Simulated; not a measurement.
# MoIr3: from a guess to a relaxed structure, part 3 of 3

The task: take a trial cell of MoIr3 to zero force and stress.

DFT PBE, scalar-relativistic, plane waves, PAW. Earlier steps stand in the parts before.

### 6 Changed: mp_grid.grid [7, 7, 7]

input.yaml reads:

```yaml
crystal:
  lattice:
    - [0.0, 3.1171328267, 3.1171328267]
    - [3.1171328267, 0.0, 3.1171328267]
    - [3.1171328267, 3.1171328267, 0.0]
  atoms:
    - { symbol: Mo, position: [0.0, 0.0, 0.0] }
    - { symbol: Ir, position: [0.25, 0.25, 0.25] }
    - { symbol: Ir, position: [0.75, 0.75, 0.75] }
    - { symbol: Ir, position: [0.5, 0.5, 0.5] }
basis:
  ecutwfc: 420
kpoints:
  mp_grid: { grid: [7, 7, 7] }
hamiltonian:
  xc: pbe
scf:
  occupations: { method: gaussian, width: 0.1 }
output:
  forces: true
  eigenvalues: true
  stress: true
relax:
  adjacent_minimum: "off"
  f_tol: 0.01
  max_steps: 80
  cell: { stress_tol: 0.05 }
```

On the command line:

```bash
dft run input.yaml --threads 1 --pin off --max-ram 2560MiB --backend cpu --events-out ev --progress --plain --runs-dir out
```

What it wrote, shortened:

```text
Warning: RAYON_NUM_THREADS=1 ignored (pool sized by the plan → 1); use --threads N
[...]
Pseudopotentials: kind: paw
Pseudopotential: Mo, paw, valence charge 14, recommended cutoff 420 eV (normal), Mo.paw
Pseudopotential: Ir, paw, valence charge 17, recommended cutoff 420 eV (normal), Ir.paw
Functional definition: PBE
[...]
Crystal: 4 atoms, lattice volume = 60.575 Å³
[...]
  cell:  # Å, volume = 60.6463 Å³
    - [3.901144212685686e-35, 3.1183493853090396, 3.1183493853090396]
    - [3.1183493853090396, -1.2340354142169008e-35, 3.1183493853090396]
    - [3.1183493853090396, 3.1183493853090396, 5.732293537007539e-35]
  atoms:
    - { symbol: Mo, position: [2.795624036118298e-36, 2.6146124078804242e-37, 2.2324767482671287e-36] }
    - { symbol: Ir, position: [0.25, 0.25, 0.25] }
    - { symbol: Ir, position: [0.75, 0.75, 0.75] }
    - { symbol: Ir, position: [0.5, 0.5, 0.5] }
```

Wall time 9.8 s (1 thread of Intel Xeon Platinum 8259CL at 2.50GHz (Skylake/Cascade Lake), shared host); peak memory 0.42 GiB.

| run | ending | energy change | pressure (GPa) | gap (eV) | force (eV/Å) | cycles | time |
| --- | --- | --- | --- | --- | --- | --- | --- |
| step 5 | converged | 0 | 0.0 | 0.00 | 0.00 | - | 62 s |
| variant | converged | +1.2 meV/atom | 0.0 | 0.00 | 0.00 | - | 9.8 s |

Changing the k-point mesh moves the energy by +1.2 meV/atom. The energy is not variational in the mesh, so the sign tells nothing.

### 7 Results

This closing draws on all 3 parts. Changes of volume or cell count from the first structure of part 1.

```
                              quantity                                                                      value
symmetry at the end (tolerance 0.05 Å)                                                space group Fm-3m (No. 225)
                     conventional cell  a = 6.237 Å, b = 6.237 Å, c = 6.237 Å, α = 90.00°, β = 90.00°, γ = 90.00°
                                volume                                                              15.16 Å³/atom
              energy over the elements                                                              +0.32 eV/atom
                       gap on the mesh                                                               none (metal)
```

The space group Fm-3m (No. 225) is kept, and the volume per atom shrinks by 4.9 % from the first guess. The formation energy is positive, so the separate elements lie lower. No finished test with a distortion of lower symmetry is shown, so the end may be a saddle point. Spin-orbit coupling is left out for Ir. Other magnetic orders were not searched.
